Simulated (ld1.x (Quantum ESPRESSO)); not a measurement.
# An ultrasoft potential for Te, from input to tests

Aim: build the potential from the settings below, then test how well it stands in for the atom: other configurations, scattering, ghost states and the plane-wave cutoff that it needs.

The numbers are computed with ld1.x (Quantum ESPRESSO) 7.5 (PBE, scalar-relativistic, spin-unpolarised reference atom).

## Step 1: The design

Typed settings, in words:

- element: tellurium (Te, Z = 52)
- type: ultrasoft
- frozen core: [Ar] 3d10
- valence charge: 24
- reference configuration: 4s2 4p6 4d10 5s2 5p4
- partial waves: 4s (bound): rcut 1.15, rcutus 1.45 bohr; 5s (bound): rcut 1.15, rcutus 1.45 bohr; 4p (bound): rcut 1.10, rcutus 1.25 bohr; 5p (bound): rcut 1.10, rcutus 1.25 bohr; 4d (bound): rcut 1.05, rcutus 1.20 bohr; 4d channel at -0.7 Ry: rcut 1.05, rcutus 1.20 bohr
- local potential: all-electron potential smoothed inside 0.90 bohr (lloc = -1)
- core correction: not asked for
- augmentation charge: PSQ, inside the norm-conserving radii

The nodes and maxima of the atom's own shells, from an earlier all-electron run, set the scale for the radii.

All-electron outer shells of the reference configuration (PBE, scalar-relativistic, ld1.x):

```tsv
shell	level (eV)	outermost node (bohr)	outermost maximum (bohr)
3p	-803.91	0.13	0.29
3d	-560.05	–	0.24
4s	-164.39	0.38	0.70
4p	-114.41	0.38	0.74
4d	-41.65	0.36	0.81
5s	-15.11	0.91	1.80
5p	-5.95	1.00	2.17
```

## Step 2: Generation

Te.in

```
 &input
   title='Te', zed=52., rel=1, dft='PBE', iswitch=3,
   config='[Kr] 4d10 5s2 5p4',
   nld=3, rlderiv=1.60, eminld=-14.0, emaxld=5.0, deld=0.04
 /
 &inputp
   pseudotype=3, tm=.true., lloc=-1, rcloc=0.90,
   nlcc=.false.,
   which_augfun='PSQ', rmatch_augfun_nc=.true.,
   file_pseudopw='Te.UPF', file_wfcaegen='ae.wfc', file_wfcncgen='nc.wfc', file_beta='beta', file_chi='chi', file_wfcusgen='us.wfc'
 /
6
4S  1  0   2.00   0.00  1.15  1.45  0.0
5S  2  0   2.00   0.00  1.15  1.45  0.0
4P  2  1   6.00   0.00  1.10  1.25  0.0
5P  3  1   4.00   0.00  1.10  1.25  0.0
4D  3  2  10.00   0.00  1.05  1.20  0.0
4D  3  2   0.00  -0.70  1.05  1.20  0.0
 &test
   configts(1)='4s2 4p6 4d10 5s2 5p4'
 /
```

On the command line:

```sh
$ ld1.x < Te.in > Te.out
```

What the program wrote to Te.out (without the banner and most projector matrices):

```text
     Program LD1 v.7.5
     --------------------------- All-electron run ----------------------------

     Te
     scalar relativistic calculation

     atomic number is 52.00
     dft =PBE   lsd =0 sic =0 latt =0  beta=0.20 tr2=1.0E-14
     Exchange-correlation= PBE
                           (   1   4   3   4   0   0   0)
     mesh =1245 r(mesh) =  99.36066 a.u. xmin = -7.00 dx = 0.01250
     1 Ry =  13.60569312 eV, c = 137.03599908

     n l     nl                  e(Ry)          e(Ha)          e(eV)
     1 0     1S 1( 2.00)     -2324.7109     -1162.3555    -31629.3034
     2 0     2S 1( 2.00)      -356.4935      -178.2468     -4850.3414
     2 1     2P 1( 6.00)      -320.0125      -160.0062     -4353.9918
     3 0     3S 1( 2.00)       -70.9437       -35.4718      -965.2379
     3 1     3P 1( 6.00)       -59.0864       -29.5432      -803.9118
     4 0     4S 1( 2.00)       -12.0823        -6.0411      -164.3877
     4 1     4P 1( 6.00)        -8.4089        -4.2045      -114.4091
     3 2     3D 1(10.00)       -41.1631       -20.5816      -560.0531
     4 2     4D 1(10.00)        -3.0615        -1.5307       -41.6533
     5 0     5S 1( 2.00)        -1.1104        -0.5552       -15.1083
     5 1     5P 1( 4.00)        -0.4375        -0.2188        -5.9531

     final scf error:  2.9E-15 reached in  25 iterations

     Etot =  -13588.969734 Ry,   -6794.484867 Ha, -184887.352059 eV

     Ekin =   14238.138353 Ry,    7119.069177 Ha,  193719.741078 eV
     Encl =  -32872.472217 Ry,  -16436.236108 Ha, -447252.769178 eV
     Eh   =    5396.402958 Ry,    2698.201479 Ha,   73421.802621 eV
     Exc  =    -351.038829 Ry,    -175.519414 Ha,   -4776.126579 eV

     normalization and overlap integrals

     s(1S/1S) =  1.000000  <r> =   0.0278  <r2> =    0.0010  r(max) =   0.0178
     s(2S/2S) =  1.000000  <r> =   0.1198  <r2> =    0.0169  r(max) =   0.1014
     s(2P/2P) =  1.000000  <r> =   0.1048  <r2> =    0.0134  r(max) =   0.0810
     s(3S/3S) =  1.000000  <r> =   0.3221  <r2> =    0.1186  r(max) =   0.2934
     s(3P/3P) =  1.000000  <r> =   0.3202  <r2> =    0.1189  r(max) =   0.2861
     s(4S/4S) =  1.000000  <r> =   0.7646  <r2> =    0.6608  r(max) =   0.7038
     s(4P/4P) =  1.000000  <r> =   0.8211  <r2> =    0.7688  r(max) =   0.7399
     s(3D/3D) =  1.000000  <r> =   0.2968  <r2> =    0.1043  r(max) =   0.2372
     s(4D/4D) =  1.000000  <r> =   0.9718  <r2> =    1.1108  r(max) =   0.8076
     s(5S/5S) =  1.000000  <r> =   2.0856  <r2> =    4.9430  r(max) =   1.7972
     s(5P/5P) =  1.000000  <r> =   2.6718  <r2> =    8.2888  r(max) =   2.1679

     ------------------------ End of All-electron run ------------------------

     --------------------- Generating US pseudopotential ---------------------

      Generating local potential from pseudized AE potential:
      Matching radius rcloc =   0.9000

      Local pseudo, rcloc= 0.904 Estimated cut-off energy=    30.35 Ry
      Wfc-us  4S rcutus= 1.453  Estimated cut-off energy=    27.42 Ry
      Wfc-us  5S rcutus= 1.453  Estimated cut-off energy=    56.04 Ry
      Wfc-us  4P rcutus= 1.251  Estimated cut-off energy=    54.51 Ry
      Wfc-us  5P rcutus= 1.251  Estimated cut-off energy=   100.08 Ry
      Wfc-us  4D rcutus= 1.190  Estimated cut-off energy=    82.62 Ry
      Wfc-us  4D rcutus= 1.190  Estimated cut-off energy=    96.18 Ry

     Q pseudized with Bessel functions
     Expected ecutrho=     365.6823 due to l1=  2   l2=  2

     ------------------- End of pseudopotential generation -------------------

     [... the all-electron block is printed once more ...]


     Computing logarithmic derivative in   1.59604
     Computing logarithmic derivative in   1.59604
     Computing the partial wave expansion
     R is outside the sphere for l=    0 j= 0.00
     R is outside the sphere for l=    0 j= 0.00
     R is outside the sphere for l=    1 j= 0.00
     R is outside the sphere for l=    1 j= 0.00
     R is outside the sphere for l=    2 j= 0.00
     R is outside the sphere for l=    2 j= 0.00

     ---------------------- Testing the pseudopotential ----------------------

     Te
     scalar relativistic calculation

     atomic number is 52.00   valence charge is 24.00
     dft =PBE   lsd =0 sic =0 latt =0  beta=0.20 tr2=1.0E-14
     mesh =1245 r(mesh) =  99.36066 xmin = -7.00 dx = 0.01250

     n l     nl             e AE (Ry)        e PS (Ry)    De AE-PS (Ry)
     1 0     4S   1( 2.00)      -12.08227      -12.08206       -0.00021
     2 1     4P   1( 6.00)       -8.40892       -8.40875       -0.00017
     3 2     4D   1(10.00)       -3.06146       -3.06144       -0.00002
     2 0     5S   1( 2.00)       -1.11044       -1.11046        0.00002
     3 1     5P   1( 4.00)       -0.43754       -0.43749       -0.00005

     eps = 9.3E-15  iter = 32

     Etot =  -13588.969734 Ry,   -6794.484867 Ha, -184887.352059 eV
     Etotps =  -536.735347 Ry,    -268.367673 Ha,   -7302.656417 eV

     Ekin =     201.928408 Ry,     100.964204 Ha,    2747.375958 eV
     Encl =   -1212.901302 Ry,    -606.450651 Ha,  -16502.362900 eV
     Ehrt =     439.955838 Ry,     219.977919 Ha,    5985.904117 eV
     Ecxc =     -40.666247 Ry,     -20.333124 Ha,    -553.292480 eV
     Epseu=      74.947956 Ry,      37.473978 Ha,    1019.718887 eV

     ---------------------- End of pseudopotential test ----------------------
```

Run time: 2.4 s. Hardware: 1 thread of Neoverse-V1, shared host. (Generation and the later configuration tests together.)

All-electron and pseudo partial waves u(r) = r·R(r), from the program's wave files:

```
r (bohr)    4s AE   4s PS    5s AE    5s PS
   0.072   0.4918  0.2400   0.1720   0.2959
   0.145  -0.0830  0.4739  -0.0340   0.5730
   0.217  -0.7151  0.6863  -0.2500   0.8034
   0.290  -0.6466  0.8753  -0.2078   0.9772
   0.362  -0.1561  1.0293  -0.0182   1.0793
   0.435   0.4213  1.1480   0.1881   1.1089
   0.507   0.8837  1.2258   0.3325   1.0680
   0.580   1.1848  1.2644   0.3968   0.9642
   0.652   1.3252  1.2645   0.3851   0.8136
   0.725   1.3440  1.2296   0.3151   0.6277
   0.798   1.2796  1.1647   0.2071   0.4251
   0.870   1.1682  1.0776   0.0806   0.2240
   0.942   1.0347  0.9742  -0.0522   0.0338
   1.015   0.8940  0.8601  -0.1838  -0.1393
   1.088   0.7589  0.7434  -0.3062  -0.2879
   1.160   0.6369  0.6317  -0.4142  -0.4096
   1.232   0.5289  0.5280  -0.5078  -0.5083
   1.305   0.4342  0.4344  -0.5877  -0.5887
   1.378   0.3538  0.3539  -0.6529  -0.6531
   1.450   0.2875  0.2875  -0.7036  -0.7036
   1.522   0.2325  0.2325  -0.7420  -0.7420
   1.595   0.1867  0.1867  -0.7696  -0.7696
   1.668   0.1493  0.1493  -0.7874  -0.7874
   1.740   0.1196  0.1196  -0.7963  -0.7963
   1.812   0.0954  0.0954  -0.7980  -0.7980
   1.885   0.0758  0.0758  -0.7934  -0.7934
```

## Step 3: Transferability test

Te.test.in

```
 &input
   title='Te', zed=52., rel=1, dft='PBE', iswitch=2,
   config='[Kr] 4d10 5s2 5p4'
 /
 &test
   file_pseudo='Te.UPF', nconf=8,
   configts(1)='4s2 4p6 4d10 5s2 5p4',
   configts(2)='4s2 4p6 4d10 5s2 5p3',
   configts(3)='4s2 4p6 4d10 5s2 5p2',
   configts(4)='4s2 4p6 4d10 5s2 5p1',
   configts(5)='4s2 4p6 4d10 5s1 5p4',
   configts(6)='4s2 4p6 4d10 5s2 5p4.3',
   configts(7)='4s2 4p6 4d10 5s2 5p0',
   configts(8)='4s2 4p6 4d10 5s2 5p3.5'
 /
```

On the command line:

```sh
$ ld1.x < Te.test.in > Te.test.out
```

Te.test.out, the pseudopotential blocks:

```text
     ---------------------- Testing the pseudopotential ----------------------

     Te
     scalar relativistic calculation

     atomic number is 52.00   valence charge is 24.00
     dft =PBE   lsd =0 sic =0 latt =0  beta=0.20 tr2=1.0E-14
     mesh =1245 r(mesh) =  99.36066 xmin = -7.00 dx = 0.01250

     n l     nl             e AE (Ry)        e PS (Ry)    De AE-PS (Ry)
     1 0     4S   1( 2.00)      -12.08227      -12.08206       -0.00021
     2 1     4P   1( 6.00)       -8.40892       -8.40875       -0.00017
     3 2     4D   1(10.00)       -3.06146       -3.06144       -0.00002
     2 0     5S   1( 2.00)       -1.11044       -1.11046        0.00002
     3 1     5P   1( 4.00)       -0.43754       -0.43749       -0.00005

     eps = 4.1E-15  iter = 26

     Etot =  -13588.969734 Ry,   -6794.484867 Ha, -184887.352059 eV
     Etotps =  -536.735350 Ry,    -268.367675 Ha,   -7302.656462 eV

     Ekin =     201.928407 Ry,     100.964203 Ha,    2747.375935 eV
     Encl =   -1212.901304 Ry,    -606.450652 Ha,  -16502.362935 eV
     Ehrt =     439.955839 Ry,     219.977920 Ha,    5985.904139 eV
     Ecxc =     -40.666247 Ry,     -20.333124 Ha,    -553.292482 eV
     Epseu=      74.947955 Ry,      37.473978 Ha,    1019.718880 eV

     ---------------------- End of pseudopotential test ----------------------

     ---------------------- Testing the pseudopotential ----------------------

     Te
     [...]
     n l     nl             e AE (Ry)        e PS (Ry)    De AE-PS (Ry)
     1 0     4S   1( 2.00)      -12.74770      -12.74638       -0.00131
     2 1     4P   1( 6.00)       -9.07404       -9.07304       -0.00100
     3 2     4D   1(10.00)       -3.72467       -3.72491        0.00023
     2 0     5S   1( 2.00)       -1.72300       -1.72328        0.00028
     3 1     5P   1( 3.00)       -1.00564       -1.00524       -0.00041

     eps = 3.4E-15  iter = 19

     Etot =  -13588.254684 Ry,   -6794.127342 Ha, -184877.623306 eV
     Etotps =  -536.020310 Ry,    -268.010155 Ha,   -7292.927847 eV
     dEtot_ae =       0.715050 Ry
     dEtot_ps =       0.715040 Ry,   Delta E=       0.000010 Ry

     [...]
     ---------------------- End of pseudopotential test ----------------------

     ---------------------- Testing the pseudopotential ----------------------

     Te
     [...]
     n l     nl             e AE (Ry)        e PS (Ry)    De AE-PS (Ry)
     1 0     4S   1( 2.00)      -13.51021      -13.50644       -0.00377
     2 1     4P   1( 6.00)       -9.83581       -9.83315       -0.00266
     3 2     4D   1(10.00)       -4.48250       -4.48267        0.00017
     2 0     5S   1( 2.00)       -2.40445       -2.40473        0.00028
     3 1     5P   1( 2.00)       -1.63930       -1.63811       -0.00118

     eps = 8.9E-15  iter = 18

     Etot =  -13586.937253 Ry,   -6793.468626 Ha, -184859.698745 eV
     Etotps =  -534.703305 Ry,    -267.351653 Ha,   -7275.009085 eV
     dEtot_ae =       2.032481 Ry
     dEtot_ps =       2.032045 Ry,   Delta E=       0.000436 Ry

     [...]
     ---------------------- End of pseudopotential test ----------------------

     ---------------------- Testing the pseudopotential ----------------------

     Te
     [...]
     n l     nl             e AE (Ry)        e PS (Ry)    De AE-PS (Ry)
     1 0     4S   1( 2.00)      -14.35215      -14.34504       -0.00711  !
     2 1     4P   1( 6.00)      -10.67646      -10.67257       -0.00389
     3 2     4D   1(10.00)       -5.31680       -5.31731        0.00051
     2 0     5S   1( 2.00)       -3.13782       -3.13765       -0.00017
     3 1     5P   1( 1.00)       -2.32305       -2.32160       -0.00145

     eps = 8.2E-15  iter = 22

     Etot =  -13584.960316 Ry,   -6792.480158 Ha, -184832.801151 eV
     Etotps =  -532.727317 Ry,    -266.363658 Ha,   -7248.124391 eV
     dEtot_ae =       4.009418 Ry
     dEtot_ps =       4.008033 Ry,   Delta E=       0.001385 Ry

     [...]
     ---------------------- End of pseudopotential test ----------------------

     ---------------------- Testing the pseudopotential ----------------------

     Te
     [...]
     n l     nl             e AE (Ry)        e PS (Ry)    De AE-PS (Ry)
     1 0     4S   1( 2.00)      -12.85321      -12.85734        0.00413
     2 1     4P   1( 6.00)       -9.17871       -9.18175        0.00304
     3 2     4D   1(10.00)       -3.82493       -3.82576        0.00083
     2 0     5S   1( 1.00)       -1.78038       -1.77978       -0.00060
     3 1     5P   1( 4.00)       -1.05093       -1.05156        0.00063

     eps = 6.2E-15  iter = 21

     Etot =  -13587.531278 Ry,   -6793.765639 Ha, -184867.780870 eV
     Etotps =  -535.296727 Ry,    -267.648363 Ha,   -7283.082994 eV
     dEtot_ae =       1.438456 Ry
     dEtot_ps =       1.438623 Ry,   Delta E=      -0.000168 Ry

     [...]
     ---------------------- End of pseudopotential test ----------------------

     ---------------------- Testing the pseudopotential ----------------------

     Te
     [...]
     n l     nl             e AE (Ry)        e PS (Ry)    De AE-PS (Ry)
     1 0     4S   1( 2.00)      -11.90613      -11.90606       -0.00008
     2 1     4P   1( 6.00)       -8.23281       -8.23272       -0.00008
     3 2     4D   1(10.00)       -2.88558       -2.88546       -0.00012
     2 0     5S   1( 2.00)       -0.94445       -0.94439       -0.00006
     3 1     5P   1( 4.30)       -0.28375       -0.28373       -0.00002

     eps = 9.4E-15  iter = 19

     Etot =  -13589.077671 Ry,   -6794.538835 Ha, -184888.820609 eV
     Etotps =  -536.843306 Ry,    -268.421653 Ha,   -7304.125273 eV
     dEtot_ae =      -0.107936 Ry
     dEtot_ps =      -0.107956 Ry,   Delta E=       0.000019 Ry

     [...]
     ---------------------- End of pseudopotential test ----------------------

     ---------------------- Testing the pseudopotential ----------------------

     Te
     [...]
     n l     nl             e AE (Ry)        e PS (Ry)    De AE-PS (Ry)
     1 0     4S   1( 2.00)      -15.26293      -15.25693       -0.00600  !
     2 1     4P   1( 6.00)      -11.58525      -11.58936        0.00411
     3 2     4D   1(10.00)       -6.21646       -6.22427        0.00781  !
     2 0     5S   1( 2.00)       -3.91293       -3.91024       -0.00269
     3 1     5P   1( 0.00)       -3.04765       -3.05392        0.00627  !

     eps = 4.4E-15  iter = 24

     Etot =  -13582.278844 Ry,   -6791.139422 Ha, -184796.317860 eV
     Etotps =  -530.044462 Ry,    -265.022231 Ha,   -7211.622289 eV
     dEtot_ae =       6.690890 Ry
     dEtot_ps =       6.690888 Ry,   Delta E=       0.000002 Ry

     [...]
     ---------------------- End of pseudopotential test ----------------------

     ---------------------- Testing the pseudopotential ----------------------

     Te
     [...]
     n l     nl             e AE (Ry)        e PS (Ry)    De AE-PS (Ry)
     1 0     4S   1( 2.00)      -12.40126      -12.40065       -0.00061
     2 1     4P   1( 6.00)       -8.72781       -8.72734       -0.00047
     3 2     4D   1(10.00)       -3.37963       -3.37976        0.00013
     2 0     5S   1( 2.00)       -1.40661       -1.40677        0.00016
     3 1     5P   1( 3.50)       -0.71205       -0.71188       -0.00017

     eps = 3.5E-15  iter = 19

     Etot =  -13588.683276 Ry,   -6794.341638 Ha, -184883.454598 eV
     Etotps =  -536.448870 Ry,    -268.224435 Ha,   -7298.758696 eV
     dEtot_ae =       0.286458 Ry
     dEtot_ps =       0.286480 Ry,   Delta E=      -0.000022 Ry

     [...]
     ---------------------- End of pseudopotential test ----------------------
```

Energies count from the reference configuration 4s2 4p6 4d10 5s2 5p4; the error is all-electron less pseudo.

```tsv
valence configuration	charge	ΔE all-electron (eV)	error AE − PS (meV)
4s2 4p6 4d10 5s2 5p3	+1	9.729	+0.1
4s2 4p6 4d10 5s2 5p2	+2	27.653	+5.9
4s2 4p6 4d10 5s2 5p1	+3	54.551	+19
4s2 4p6 4d10 5s1 5p4	+1	19.571	-2.3
4s2 4p6 4d10 5s2 5p4.3	-0.3	-1.469	+0.3
4s2 4p6 4d10 5s2 5p0	+4	91.034	0.0
4s2 4p6 4d10 5s2 5p3.5	+0.5	3.897	-0.3
```

## Step 4: Logarithmic derivatives

Taken from the files of the generation run. The phase is arctan(r·u′/u) with u = r·R, unwrapped, with energies in Ry. A pole is an energy at which the radial function vanishes at the test radius. The pseudo phase is shifted by a multiple of π to meet the all-electron one at the reference energy. Levels narrower than the energy grid can be missing from the poles. Left out: p, where the overlap operator is not positive , so their phases aren't trusted. The last column is the largest difference on the grid between −1 and +1 Ry.

| channel | radius (bohr) | reference (Ry) | poles AE | poles PS | window around the reference with phases within 0.05 rad (Ry) | largest difference near zero (rad) |
| --- | --- | --- | --- | --- | --- | --- |
| s | 1.60 | -1.11 | -11.86 | -11.86, -2.73 | above -2.4 | 0.048 |
| d | 1.60 | -3.06 | -2.09 | -2.09 | the whole range | 0.000 |

Phases (rad) along the scan:

| E (Ry) | s AE | s PS | d AE | d PS |
| --- | --- | --- | --- | --- |
| -14.00 | 1.337 | 4.476 | 1.393 | 1.393 |
| -13.04 | 1.264 | 4.402 | 1.385 | 1.385 |
| -12.08 | -1.371 | 1.771 | 1.376 | 1.376 |
| -11.12 | -1.707 | 1.433 | 1.366 | 1.366 |
| -10.16 | -1.753 | 1.386 | 1.353 | 1.353 |
| -9.20 | -1.780 | 1.357 | 1.337 | 1.337 |
| -8.24 | -1.805 | 1.332 | 1.317 | 1.317 |
| -7.28 | -1.831 | 1.304 | 1.288 | 1.288 |
| -6.32 | -1.862 | 1.271 | 1.244 | 1.244 |
| -5.36 | -1.901 | 1.228 | 1.161 | 1.161 |
| -4.40 | -1.955 | 1.168 | 0.922 | 0.921 |
| -3.44 | -2.033 | 1.070 | -0.604 | -0.605 |
| -2.48 | -2.159 | -2.100 | -1.482 | -1.482 |
| -1.52 | -2.389 | -2.386 | -1.650 | -1.650 |
| -0.56 | -2.850 | -2.844 | -1.733 | -1.733 |
| 0.40 | -3.555 | -3.516 | -1.797 | -1.797 |
| 1.36 | -4.064 | -4.015 | -1.863 | -1.863 |
| 2.32 | -4.319 | -4.274 | -1.946 | -1.946 |
| 3.28 | -4.456 | -4.416 | -2.069 | -2.070 |
| 4.24 | -4.541 | -4.503 | -2.286 | -2.291 |

## Step 5: Cutoff and ghost test in a Bessel basis

This step uses the generator's waves and projectors in a separate script. Basis: spherical Bessel functions vanishing at 20 bohr, q² up to the cutoff; potential fixed at the reference.

No cutoffs are read. The overlap operator is not positive in p (lowest eigenvalue -0.002), so the test is not defined there. Ghost test: ghost state, bound below the all-electron valence or empty levels of the same l: s at -37.6 eV (p not tested).

## Step 6: Results

| quantity | value |
| --- | --- |
| cutoffs | not determined |
| bound ghosts | s at -37.56 eV |
| largest test error (AE − PS) | +19 meV, for 4s2 4p6 4d10 5s2 5p1 |
| largest phase difference near zero energy, channels read | 0.048 rad |
| lowest eigenvalue of the overlap (Bessel basis) | -0.002 (p) |
| density cutoff estimated by the generator | 366 Ry |

What this shows: A bound ghost (s) makes it unfit for use: electrons can fall into a state that the atom doesn't have. The overlap operator is not positive definite in p, so a plane-wave run would break down once the basis is large enough. By total energies transferability is good: the largest error is 19 meV on 54.6 eV, for 4s2 4p6 4d10 5s2 5p1. Atomic tests can pass in spite of a ghost, since they solve only for the levels asked. No cutoffs are read. Near zero energy the largest phase difference among the channels read is 0.05 rad, in the s channel. The pseudo curves have a pole with no partner nearby in the atom's: s at -2.73 Ry. These are tests on the free atom; a crystal test is still owed.
